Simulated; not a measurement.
# YAu2: the cost of one run

Program: an electronic-structure code. Level of theory: DFT PBE, scalar-relativistic, plane waves, PAW. These are calculated values, not measurements.

### 1 The system as given

The structure is tetragonal, space group I4/mmm (No. 139). Conventional cell: a = 3.723 Å, b = 3.723 Å, c = 9.031 Å, α = 90.00°, β = 90.00°, γ = 90.00°. Y (site symmetry 4/mmm) is surrounded by 10 Au at 3.02 to 3.03 Å. Around Au (site symmetry 4mm) lie 5 Au at 2.98 to 3.05 Å and 5 Y at 3.02 to 3.03 Å.

As a file:

```cif
data_structure
_symmetry_space_group_name_H-M 'P 1'
_symmetry_Int_Tables_number 1
_cell_length_a 3.7228
_cell_length_b 3.7228
_cell_length_c 5.2269
_cell_angle_alpha 110.862
_cell_angle_beta 110.862
_cell_angle_gamma 90.000
_cell_volume 62.58
loop_
_atom_site_label
_atom_site_type_symbol
_atom_site_fract_x
_atom_site_fract_y
_atom_site_fract_z
_atom_site_occupancy
Y1 Y 0.00000 0.00000 0.00000 1
Au1 Au 0.66515 0.66515 0.33029 1
Au2 Au 0.33485 0.33485 0.66971 1
```

The structure comes from the Materials Project (structure only).

### 2 The base run

Input file input.yaml:

```yaml
crystal:
  lattice:
    - [3.722816348, 0.0, 0.0]
    - [0.0, 3.722816348, 0.0]
    - [-1.861408174, -1.861408174, 4.515619608]
  atoms:
    - { symbol: "Y", position: [0.0, 0.0, 0.0] }
    - { symbol: Au, position: [0.66514673, 0.66514673, 0.33029346] }
    - { symbol: Au, position: [0.33485327, 0.33485327, 0.66970654] }
basis:
  ecutwfc: 500
  fft_grid_basis: typed
kpoints:
  mp_grid: { grid: [10, 10, 10] }
hamiltonian:
  xc: pbe
  pseudopotentials: { kind: paw }
scf:
  occupations: { method: gaussian, width: 0.05 }
output:
  forces: true
  stress: true
  eigenvalues: true
  bader: true
  write_density: true
  volumetric_format: npy
  elf: true
```

Command:

```
dft run input.yaml --threads 1 --pin off --max-ram 2560MiB --backend cpu --events-out ev --progress --plain --runs-dir out
```

Q: Estimate wall time and peak memory on 1 thread of Arm Neoverse V1, shared host.

About 34 s, with a peak of 0.45 GiB.
